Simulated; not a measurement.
# TiTe3Mo: further runs on a relaxed guess

The task, for TiTe3Mo: see whether it has a gap, which orbitals make up the states near it and how charge is shared.

Method: DFT PBE, scalar-relativistic, plane waves, PAW.

1 further run of the same task is left out (set aside as unsound or not needed).

## (1) The starting structure

The structure is tetragonal, space group P4/mmm (No. 123). The conventional cell has a = 3.766 Å, b = 3.766 Å, c = 9.010 Å, α = 90.00°, β = 90.00°, γ = 90.00°. Ti (site symmetry 4/mmm) is surrounded by 4 Mo at 2.66 Å. Around Te (site symmetry 4/mmm) lie 12 Te at 3.28 to 3.77 Å. Around Te (site symmetry 4mm) lie 1 Mo at 2.59 Å. Mo (site symmetry 4/mmm) has 2 Te at 2.59 Å and 4 Ti at 2.66 Å as nearest neighbours.

Coordinates:

```cif
data_structure
_symmetry_space_group_name_H-M 'P 1'
_symmetry_Int_Tables_number 1
_cell_length_a 3.7664
_cell_length_b 3.7664
_cell_length_c 9.0099
_cell_angle_alpha 90.000
_cell_angle_beta 90.000
_cell_angle_gamma 90.000
_cell_volume 127.81
loop_
_atom_site_label
_atom_site_type_symbol
_atom_site_fract_x
_atom_site_fract_y
_atom_site_fract_z
_atom_site_occupancy
Ti1 Ti 0.50000 0.50000 0.50000 1
Te1 Te 0.50000 0.50000 0.00000 1
Te2 Te 0.00000 0.00000 0.21200 1
Te3 Te 0.00000 0.00000 0.78800 1
Mo1 Mo 0.00000 0.00000 0.50000 1
```

It is the end of an earlier relaxation with the same method, from a generated guess; it is a trial structure. At a tolerance of 0.05 Å it has space group P4/mmm (No. 123); it has 25.56 Å³/atom, an uncorrected energy of +0.44 eV/atom over the elements.

## (2) Static run: bands, density of states and charges

input.yaml reads:

```yaml
crystal:
  lattice:
    - [3.7664147826, 0.0, 0.0]
    - [0.0, 3.7664147826, 0.0]
    - [0.0, 0.0, 9.0099275335]
  atoms:
    - { symbol: Ti, position: [0.5, 0.5, 0.5] }
    - { symbol: Te, position: [0.5, 0.5, 0.0] }
    - { symbol: Te, position: [0.0, 0.0, 0.2120023883] }
    - { symbol: Te, position: [0.0, 0.0, 0.7879976117] }
    - { symbol: Mo, position: [0.0, 0.0, 0.5] }
basis:
  ecutwfc: 420
kpoints:
  mp_grid: { grid: [10, 10, 4] }
  band_path:
    path:
      - [[0.0, 0.0, 0.0], [0.0, 0.5, 0.0], [0.5, 0.5, 0.0], [0.0, 0.0, 0.0], [0.0, 0.0, 0.5], [0.0, 0.5, 0.5], [0.5, 0.5, 0.5], [0.0, 0.0, 0.5]]
      - [[0.0, 0.5, 0.0], [0.0, 0.5, 0.5]]
      - [[0.5, 0.5, 0.0], [0.5, 0.5, 0.5]]
    npoints: 14
hamiltonian:
  xc: pbe
scf:
  occupations: { method: gaussian, width: 0.1 }
  n_extra_bands: 12
output:
  forces: true
  stress: true
  eigenvalues: true
  populations: true
  dos: { projected: true, de: 0.02, nscf_kmesh: { grid: [12, 12, 5] } }
  bader: true
```

The run is started by

```
$ dft run input.yaml --threads 1 --pin off --max-ram 2560MiB --backend cpu --events-out ev --progress --plain --runs-dir out
```

Log:

```text
Warning: RAYON_NUM_THREADS=1 ignored (pool sized by the plan → 1); use --threads N
scf.n_extra_bands = 12 over 37 filled bands (N_el = 74.0): the run solves 49 bands
Engine: dft, aarch64-unknown-linux-gnu
Pseudopotentials: kind: paw
Pseudopotential: Ti, paw, valence charge 12, recommended cutoff 420 eV (normal), Ti.paw
Pseudopotential: Te, paw, valence charge 16, recommended cutoff 420 eV (normal), Te.paw
Pseudopotential: Mo, paw, valence charge 14, recommended cutoff 420 eV (normal), Mo.paw
Functional definition: PBE
  parameter kappa = 0.804
  parameter beta = 0.06672455060314922
  exchange = pbe_x(kappa = kappa, mu = beta*pi^2/3)
  correlation = pbe_c(beta = beta)
Crystal: 5 atoms, lattice volume = 127.814 Å³
Basis set: ecut = 420 eV, 2495 PW (Γ), exchange–correlation on 54×54×128 points (8 copies of the dense FFT grid, shifted against one another)
Bands: 49, of which v1, the nominal top of the filled ones, is band 37 counted from 1 (36 counted from 0)
Symmetry: 16 space group operations
Space group: P4/mmm (ITA 123), of the structure as read, at distance tolerance 5.0e-5 Å
k-points: 63 of 400
Non-local potential: Ti, projectors of the file, l = 0: 3, l = 1: 2, l = 2: 3, l = 3: 1
Non-local potential: Te, projectors of the file, l = 0: 2, l = 1: 2, l = 2: 2, l = 3: 2
Non-local potential: Mo, projectors of the file, l = 0: 3, l = 1: 2, l = 2: 2, l = 3: 1
PAW form: soft (Blöchl's): semilocal exchange-correlation on the pseudo side does not see the compensation charge
PAW one-centre angular grid: Ti, 590 points (default); XC on 64 Gauss nodes
PAW one-centre angular grid: Te, 590 points (default); XC on 64 Gauss nodes
PAW one-centre angular grid: Mo, 590 points (default); XC on 64 Gauss nodes
Initial density: superposition of atomic densities (neutral atoms: chi_scale 0, normalization atom), corrected by the library's trained network
Initial wavefunctions: pseudopotential atomic-orbital guess
Functional: x = pbe(κ = 0.804, μ = 0.2195149727645171), c = pbe(β = 0.06672455060314922)
SCF iter   1: F=—  HF=-28393.399116 eV  |F-HF|=—  |Δ(HF+E_count)|=         —  Δρ=1.38e-2  dr2=5.17e-1  ethr=1.77e-3  ⟨swp⟩=7.8  Hψ=12479  notcnv=0  defer=3
preconditioner: auto → Kerker (q_TF=auto, 2.491 Å⁻¹)  [metal: Δε(μ)=0.010 eV  Ē_g=6.955 eV  σ=0.100 eV  W_gap=0.06  n_scr=38 (ndim 8)  ℏωp=17.4 eV  f_vac=0.000  D(μ)=4.03/eV (n_scr^D=30)]
SCF iter   2: F=—  HF=-28393.365996 eV  |F-HF|=—  |Δ(HF+E_count)|=   3.31e-2  Δρ=7.63e-3  dr2=1.65e-1  ethr=6.99e-4  ⟨swp⟩=1.1  Hψ=3603  notcnv=0  defer=11
SCF iter   3: F=—  HF=-28393.351518 eV  |F-HF|=—  |Δ(HF+E_count)|=   1.45e-2  Δρ=7.29e-4  dr2=9.04e-4  ethr=2.23e-4  ⟨swp⟩=2.0  Hψ=3325  notcnv=0  defer=11
SCF iter   4: F=—  HF=-28393.351561 eV  |F-HF|=—  |Δ(HF+E_count)|=   4.27e-5  Δρ=1.85e-4  dr2=9.25e-5  ethr=1.22e-6  ⟨swp⟩=2.0  Hψ=3572  notcnv=0  defer=11
SCF iter   5: F=—  HF=-28393.351578 eV  |F-HF|=—  |Δ(HF+E_count)|=   1.71e-5  Δρ=5.76e-5  dr2=9.08e-6  ethr=1.25e-7  ⟨swp⟩=2.2  Hψ=3618  notcnv=0  defer=25
SCF iter   6: F=—  HF=-28393.351580 eV  |F-HF|=—  |Δ(HF+E_count)|=   1.80e-6  Δρ=2.53e-5  dr2=1.95e-6  ethr=1.23e-8  ⟨swp⟩=2.0  Hψ=3948  notcnv=0  defer=25
SCF iter   7: F=—  HF=-28393.351580 eV  |F-HF|=—  |Δ(HF+E_count)|=   3.10e-7  Δρ=7.25e-6  dr2=1.54e-7  ethr=2.64e-9  ⟨swp⟩=2.0  Hψ=5028  notcnv=0  defer=25
SCF iter   8: F=-28393.351580 eV  HF=-28393.351580 eV  |F-HF|=7.71e-9  |Δ(HF+E_count)|=   1.79e-8  Δρ=2.93e-6  dr2=1.92e-8  ethr=1.35e-10  ⟨swp⟩=10.0  Hψ=11730  notcnv=0
SCF 1 converged in 8 iterations: F = -28393.351580 eV  dr2 = 1.92e-8
NSCF: frozen V_eff on 129 k-points
NSCF: frozen V_eff on 84 k-points
SCF converged after 8 iterations
Free energy (F): -28393.351580 eV
Harris-Foulkes:  -28393.351580 eV  (|F-HF|=7.71e-9)
Internal energy: -28393.329768 eV  (E = F + TS)
E sigma→0 (E₀):  -28393.340674 eV
Entropy (-TS):   -0.021813 eV (-4.363 meV/atom)
Fermi energy:    11.676404 eV
--- Per-component energies (eV) ---
  E_band       = -1017.227954
  E_kinetic    = 1253.816708
  E_local      = -5419.023264  (includes V_loc(G=0)·N_el)
  E_nonlocal   = -776.820238
  E_hartree    = 3020.470387
  E_xc         = -652.080061
  E_vxc        = -661.043390  (∫ρ·V_xc dr)
  E_paw        = -18236.311573  (= ΣΔE_a)
  E_vpaw       = -1455.096064  (= ΣTr[D̂ρ^β])
  E_aug_tail   = -0.000414  (compensation charges beyond the density's cutoff)
  E_ewald      = -7583.381313
  E_smearing   = -0.021813  (= −TS)
  E_closure    = -0.000000  (closes the sum)
  Σ components = -28393.351580   (vs F -28393.351580, Δ=0.00e0)
--- Forces (eV/Å), atoms counted from 1 ---
  atom   1  Ti     0.00000000     0.00000000     0.00000000
  atom   2  Te     0.00000000     0.00000000     0.00000000
  atom   3  Te     0.00000000     0.00000000     0.00393679
  atom   4  Te     0.00000000     0.00000000    -0.00393679
  atom   5  Mo     0.00000000     0.00000000     0.00000000
  max |Σ_I F_I| component: 9.47e-30 eV/Å
--- Stress (GPa, compression-positive) ---
        0.009951       0.000000       0.000000
        0.000000       0.009951       0.000000
        0.000000       0.000000      -0.016790
  P = ⅓ Tr σ = 0.0010 GPa (0.010 kbar)
--- Band table (eV; the first three rows and the last of 63) ---
  k-point 0: bands = ["-48.6758", "-45.7028", "-25.5702", "-25.5588", "-25.5588", "-25.5515", "-25.5467", "-25.5276", "-25.5229", "-25.5167", "-25.5062", "-25.4730", "-25.4453", "-25.4407", "-25.4407", "-25.4359", "-25.4359", "-22.9435", "-22.8931", "-22.8931", "-22.2194", "-21.6613", "-21.6613", "-1.9215", "-0.1322", "1.6357", "7.3116", "8.2330", "8.5952", "8.7004", "9.3759", "9.3759", "9.4983", "9.8081", "9.8081", "11.7465", "12.3872", "12.4672", "12.4672", "13.4226", "13.4226", "13.7911", "13.7911", "14.3302", "15.1772", "15.3114", "16.6061", "16.8921", "17.0926"]
  k-point 1: bands = ["-48.6758", "-45.7028", "-25.5703", "-25.5588", "-25.5588", "-25.5515", "-25.5468", "-25.5276", "-25.5229", "-25.5167", "-25.5062", "-25.4741", "-25.4440", "-25.4402", "-25.4402", "-25.4363", "-25.4363", "-22.9436", "-22.8931", "-22.8931", "-22.2194", "-21.6613", "-21.6613", "-1.8882", "-0.2722", "1.8205", "6.9737", "8.2489", "8.5954", "8.9504", "9.1852", "9.1852", "9.4983", "10.2140", "10.2140", "11.5165", "11.8691", "11.8691", "12.5899", "13.5115", "13.5115", "14.2094", "14.2094", "14.9597", "15.1795", "15.2581", "16.4589", "16.6061", "17.0894"]
  k-point 2: bands = ["-48.6758", "-45.7028", "-25.5705", "-25.5588", "-25.5588", "-25.5515", "-25.5468", "-25.5276", "-25.5229", "-25.5167", "-25.5062", "-25.4752", "-25.4428", "-25.4397", "-25.4397", "-25.4369", "-25.4369", "-22.9436", "-22.8931", "-22.8931", "-22.2194", "-21.6613", "-21.6613", "-1.8517", "-0.3993", "1.9950", "6.6975", "8.2583", "8.5955", "9.0796", "9.0796", "9.1417", "9.4983", "10.8211", "10.8211", "11.1334", "11.1334", "11.3307", "12.8074", "13.5255", "13.5255", "14.5693", "14.5693", "15.1953", "15.1971", "15.9609", "16.2052", "16.6061", "16.6844"]
  k-point 62: bands = ["-48.6679", "-45.7061", "-25.5660", "-25.5624", "-25.5624", "-25.5415", "-25.5340", "-25.5208", "-25.5197", "-25.5151", "-25.5151", "-25.4713", "-25.4416", "-25.4416", "-25.4384", "-25.4372", "-25.4372", "-22.9968", "-22.9968", "-22.9212", "-22.2322", "-21.6060", "-21.6060", "1.0492", "1.0605", "1.1483", "6.1038", "6.1038", "8.1087", "8.1087", "8.8748", "9.0384", "9.0743", "9.0743", "9.2066", "9.7394", "10.2810", "12.4508", "12.6777", "12.6777", "13.0059", "13.2649", "13.6481", "13.6481", "14.1168", "14.1168", "14.5611", "16.3858", "18.2494"]
--- Löwdin populations: 5 sites ---
  site symbol       q [e]
     0     Ti     11.4041
     1     Te     15.9684
     2     Te     15.9405
     3     Te     15.9405
     4     Mo     14.4038
  spilling = 0.004630 (of n_electrons = 74.000000)
--- Bader charges: 5 sites ---
  site symbol  charge [e]  shift [e]
     0     Ti      1.0232     0.0020
     1     Te     -0.0119     0.0000
     2     Te     -0.2420     0.0002
     3     Te     -0.2419     0.0002
     4     Mo     -0.5274     0.0025
  estimated error of the sums over rays = 4.7e-4 e
```

Run time: 1.9 min. Hardware: 1 thread of Arm Neoverse V1, shared host; peak memory 0.73 GiB.

Per atom:

| atom | Löwdin electrons | Bader charge (e) | Bader volume (Å³) |
| --- | --- | --- | --- |
| Ti1 | 11.40 | +1.02 | 15.2 |
| Te2 | 15.97 | -0.01 | 28.2 |
| Te3 | 15.94 | -0.24 | 30.5 |
| Te4 | 15.94 | -0.24 | 30.5 |
| Mo5 | 14.40 | -0.53 | 23.4 |

The Löwdin counts miss 0.34 of the 74 electrons, which the atomic orbitals do not span, so they are no charges.

bands.tsv at the labelled points (eV, zero at the Fermi level; the bands nearest the Fermi level):

| point | band 34 | band 35 | band 36 | band 37 | band 38 | band 39 | band 40 | band 41 |
| --- | --- | --- | --- | --- | --- | --- | --- | --- |
| Γ | -1.87 | -1.87 | 0.07 | 0.71 | 0.79 | 0.79 | 1.75 | 1.75 |
| X | -0.55 | -0.39 | -0.35 | -0.27 | -0.13 | 0.75 | 0.78 | 0.89 |
| M | -1.40 | -0.99 | -0.99 | -0.94 | -0.94 | -0.85 | 0.38 | 1.33 |
| Γ | -1.87 | -1.87 | 0.07 | 0.71 | 0.79 | 0.79 | 1.75 | 1.75 |
| Z | -0.85 | -0.85 | -0.54 | -0.54 | -0.35 | 1.13 | 1.85 | 1.85 |
| R | -0.23 | -0.20 | -0.19 | -0.14 | 0.18 | 0.36 | 0.77 | 0.92 |
| A | -2.60 | -2.47 | -1.94 | -1.40 | 0.77 | 1.00 | 1.00 | 1.33 |
| Z | -0.85 | -0.85 | -0.54 | -0.54 | -0.35 | 1.13 | 1.85 | 1.85 |
| X | -0.55 | -0.39 | -0.35 | -0.27 | -0.13 | 0.75 | 0.78 | 0.89 |
| R | -0.23 | -0.20 | -0.19 | -0.14 | 0.18 | 0.36 | 0.77 | 0.92 |
| M | -1.40 | -0.99 | -0.99 | -0.94 | -0.94 | -0.85 | 0.38 | 1.33 |
| A | -2.60 | -2.47 | -1.94 | -1.40 | 0.77 | 1.00 | 1.00 | 1.33 |

States per cell in windows of 1 eV, from dos.tsv and pdos.tsv (zero at the Fermi level):

| from | to | total | Ti 3d | Te 5p | Mo 4d |
| --- | --- | --- | --- | --- | --- |
| -8 | -7 | 0.00 | 0.00 | 0.00 | 0.00 |
| -7 | -6 | 0.00 | 0.00 | 0.00 | 0.00 |
| -6 | -5 | 1.75 | 0.01 | 1.53 | 0.09 |
| -5 | -4 | 2.55 | 0.04 | 2.08 | 0.14 |
| -4 | -3 | 3.30 | 0.16 | 2.10 | 0.50 |
| -3 | -2 | 4.56 | 0.60 | 2.04 | 1.46 |
| -2 | -1 | 5.37 | 1.06 | 1.93 | 1.92 |
| -1 | 0 | 4.48 | 0.82 | 1.90 | 1.39 |
| 0 | 1 | 5.62 | 2.60 | 1.84 | 0.81 |
| 1 | 2 | 6.11 | 2.55 | 1.99 | 1.15 |
| 2 | 3 | 4.17 | 1.45 | 0.86 | 1.29 |
| 3 | 4 | 1.86 | 0.35 | 0.26 | 0.40 |

The solved bands begin to run out at 5.0 eV, so nothing above is shown.

Below -8 eV lie 52 or so more states.

## (3) Changed: hubbard.sites [{species: Mo, l: d, u_eff: 6.0}], hubbard.double_counting fll

input.yaml reads:

```yaml
crystal:
  lattice:
    - [3.7664147826, 0.0, 0.0]
    - [0.0, 3.7664147826, 0.0]
    - [0.0, 0.0, 9.0099275335]
  atoms:
    - { symbol: Ti, position: [0.5, 0.5, 0.5] }
    - { symbol: Te, position: [0.5, 0.5, 0.0] }
    - { symbol: Te, position: [0.0, 0.0, 0.2120023883] }
    - { symbol: Te, position: [0.0, 0.0, 0.7879976117] }
    - { symbol: Mo, position: [0.0, 0.0, 0.5] }
basis:
  ecutwfc: 420
kpoints:
  mp_grid: { grid: [10, 10, 4] }
hamiltonian:
  xc: pbe
  hubbard: { sites: [{ species: Mo, l: d, u_eff: 6.0 }], double_counting: fll }
scf:
  occupations: { method: gaussian, width: 0.1 }
output:
  forces: true
  eigenvalues: true
  stress: true
```

The run is started by

```
$ dft run input.yaml --threads 1 --pin off --max-ram 2560MiB --backend cpu --events-out ev --progress --plain --runs-dir out
```

Log (excerpt; [...] marks lines left out):

```text
Warning: RAYON_NUM_THREADS=1 ignored (pool sized by the plan → 1); use --threads N
Ti: projections on atomic orbitals take those of the free atom [Ne] 3s2 3p6 3d2 4s2, of charge +0.00 (hamiltonian.pseudopotentials.projection_atoms); the dataset's partial waves leave at most 4.1e-7 of an orbital's norm unspanned inside its sphere
Te: projections on atomic orbitals take those of the free atom [Kr] 4d10 5s2 5p4, of charge +0.00 (hamiltonian.pseudopotentials.projection_atoms); the dataset's partial waves leave at most 7.8e-6 of an orbital's norm unspanned inside its sphere
Mo: projections on atomic orbitals take those of the free atom [Ar 3d10] 4s2 4p6 4d5 5s1, of charge +0.00 (hamiltonian.pseudopotentials.projection_atoms); the dataset's partial waves leave at most 6.0e-6 of an orbital's norm unspanned inside its sphere
[...]
[... 1 set-up line as earlier in the session ...]
[...]
SCF iter  14: F=-28386.495599 eV  HF=-28386.495599 eV  |F-HF|=7.08e-9  |Δ(HF+E_count)|=   9.26e-8  Δρ=3.02e-6  dr2=2.08e-8  ethr=1.35e-10  ⟨swp⟩=10.9  Hψ=13290  notcnv=0
[...]
SCF converged after 14 iterations
Free energy (F): -28386.495599 eV
[...]
E sigma→0 (E₀):  -28386.485586 eV
Entropy (-TS):   -0.020026 eV (-4.005 meV/atom)
Fermi energy:    11.676415 eV
[...]
--- Forces (eV/Å), atoms counted from 1 ---
  atom   1  Ti     0.00000000     0.00000000     0.00000000
  atom   2  Te     0.00000000    -0.00000000     0.00000000
  atom   3  Te     0.00000000     0.00000000     0.21996484
  atom   4  Te     0.00000000     0.00000000    -0.21996484
  atom   5  Mo    -0.00000000    -0.00000000     0.00000000
[...]
--- Stress (GPa, compression-positive) ---
        1.568372       0.000000       0.000000
        0.000000       1.568372       0.000000
        0.000000       0.000000      -0.843157
  P = ⅓ Tr σ = 0.7645 GPa (7.645 kbar)
--- Band table (eV; the first three rows and the last of 63) ---
[...]
Occupation matrices written to <dir>
```

Wall time 48 s (1 thread of Arm Neoverse V1, shared host); peak memory 0.78 GiB.

| run | ending | energy change | pressure (GPa) | gap (eV) | force (eV/Å) | cycles | time |
| --- | --- | --- | --- | --- | --- | --- | --- |
| step 2 | converged | 0 | 0.0 | 0.00 | 0.00 | 8 | 1.9 min |
| variant | converged | +1.37 eV/atom (U changed: no physical gain or loss) | 0.8 | 0.00 | 0.22 | 14 | 48 s |

Changing the Hubbard U moves the energy by +1.37 eV/atom, and the pressure goes from 0.0 to 0.8 GPa and the largest force goes from 0.00 to 0.22 eV/Å. The U term adds an energy of its own, so the shift says nothing about which run is better.

## (4) Outcome

| quantity | value |
| --- | --- |
| gap | none (metal) |
| states at the Fermi level | 5.74 per eV per cell |
| Bader charges | Ti +1.02, Te -0.24 to -0.01, Mo -0.53 e |

What this shows: Bands cross the Fermi level: a metal at this level of theory. Of the projected weight within 0.25 eV of the Fermi level, the largest part is Te 5p (45 %) and Ti 3d (28 %). Bader charges reach 1.0 e, so charge transfer in this metal is strong. Spin-orbit coupling is left out, which matters for the bands of Te.
